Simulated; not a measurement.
**Al3P2: a trial structure relaxed**

Where does Al3P2 go from the start given, anti-A-type sesquioxide type (P-3m1, No. 164)?

Method: DFT PBE, scalar-relativistic, plane waves, PAW.

**1. Starting point**

It takes space group P-3m1 (No. 164, trigonal). Conventional cell: a = 3.865 Å, b = 3.865 Å, c = 6.014 Å, α = 90.00°, β = 90.00°, γ = 120.00°. Al (site symmetry -3m) has 6 P at 2.67 Å as nearest neighbours. Around Al (site symmetry 3m) lie 4 P at 2.33 to 2.41 Å. P (site symmetry 3m) is surrounded by 7 Al at 2.33 to 2.67 Å.

Structure file:

```cif
data_structure
_symmetry_space_group_name_H-M 'P 1'
_symmetry_Int_Tables_number 1
_cell_length_a 3.8651
_cell_length_b 3.8651
_cell_length_c 6.0135
_cell_angle_alpha 90.000
_cell_angle_beta 90.000
_cell_angle_gamma 120.000
_cell_volume 77.80
loop_
_atom_site_label
_atom_site_type_symbol
_atom_site_fract_x
_atom_site_fract_y
_atom_site_fract_z
_atom_site_occupancy
Al1 Al 0.00000 0.00000 0.00000 1
Al2 Al 0.33333 0.66667 0.64500 1
Al3 Al 0.66667 0.33333 0.35500 1
P1 P 0.33333 0.66667 0.24500 1
P2 P 0.66667 0.33333 0.75500 1
```

**2. Probe: one point at the start**

input.yaml reads:

```yaml
crystal:
  lattice:
    - [3.8651240517, 0.0, 0.0]
    - [-1.9325620259, 3.3472956176, 0.0]
    - [0.0, 0.0, 6.0135051871]
  atoms:
    - { symbol: Al, position: [0.0, 0.0, 0.0] }
    - { symbol: Al, position: [0.3333333333, 0.6666666667, 0.645] }
    - { symbol: Al, position: [0.6666666667, 0.3333333333, 0.355] }
    - { symbol: P, position: [0.3333333333, 0.6666666667, 0.245] }
    - { symbol: P, position: [0.6666666667, 0.3333333333, 0.755] }
basis:
  ecutwfc: 420
kpoints:
  mp_grid: { grid: [6, 6, 4] }
hamiltonian:
  xc: pbe
scf:
  occupations: { method: gaussian, width: 0.1 }
  lower_state_search: "off"
output:
  forces: true
  stress: true
  eigenvalues: true
```

Started as:

```console
$ dft run input.yaml --threads 1 --pin off --max-ram 2560MiB --backend cpu --events-out ev --progress --plain --runs-dir out
```

The log of the run, shortened:

```text
Warning: RAYON_NUM_THREADS=1 ignored (pool sized by the plan → 1); use --threads N
[...]
Pseudopotentials: kind: paw
Pseudopotential: Al, paw, valence charge 3, recommended cutoff 420 eV (normal), Al.paw
Pseudopotential: P, paw, valence charge 5, recommended cutoff 420 eV (normal), P.paw
Functional definition: PBE
[...]
Crystal: 5 atoms, lattice volume = 77.801 Å³
Basis set: ecut = 420 eV, 1509 PW (Γ), exchange–correlation on 54×54×90 points (8 copies of the dense FFT grid, shifted against one another)
Bands: 15, of which v1, the nominal top of the filled ones, is band 10 counted from 1 (9 counted from 0)
Symmetry: 12 space group operations
Space group: P-3m1 (ITA 164), of the structure as read, at distance tolerance 4.3e-5 Å
[...]
Entropy (-TS):   -0.015360 eV (-3.072 meV/atom)
Fermi energy:    9.862686 eV
[...]
--- Forces (eV/Å), atoms counted from 1 ---
  atom   1  Al    -0.00000000    -0.00000000     0.00000000
  atom   2  Al     0.00000000    -0.00000000    -0.05085833
  atom   3  Al    -0.00000000     0.00000000     0.05085833
  atom   4  P      0.00000000     0.00000000    -1.19114230
  atom   5  P     -0.00000000    -0.00000000     1.19114230
[...]
--- Stress (GPa, compression-positive) ---
       16.037281      -0.000000      -0.000000
       -0.000000      16.037281      -0.000000
       -0.000000      -0.000000      12.562771
  P = ⅓ Tr σ = 14.8791 GPa (148.791 kbar)
--- Band table (eV; the first three rows and the last of 24) ---
  k-point 0: bands = ["-5.0703", "-2.7881", "0.8541", "5.7685", "5.7685", "6.9117", "6.9117", "7.3546", "9.1713", "9.7957", "10.4119", "10.4119", "12.0100", "12.0100", "12.2742"]
[...]
```

Wall time 0.98 s (1 thread of Intel Xeon 6975P-C (Granite Rapids), shared host); peak memory 0.38 GiB.

Read-out: pressure 14.9 GPa, largest force 1.19 eV/Å, gap on this mesh none (metal). Stress or forces are large, so a loose relaxation on a coarse mesh comes first.

(Continued in part 2 of 3.)
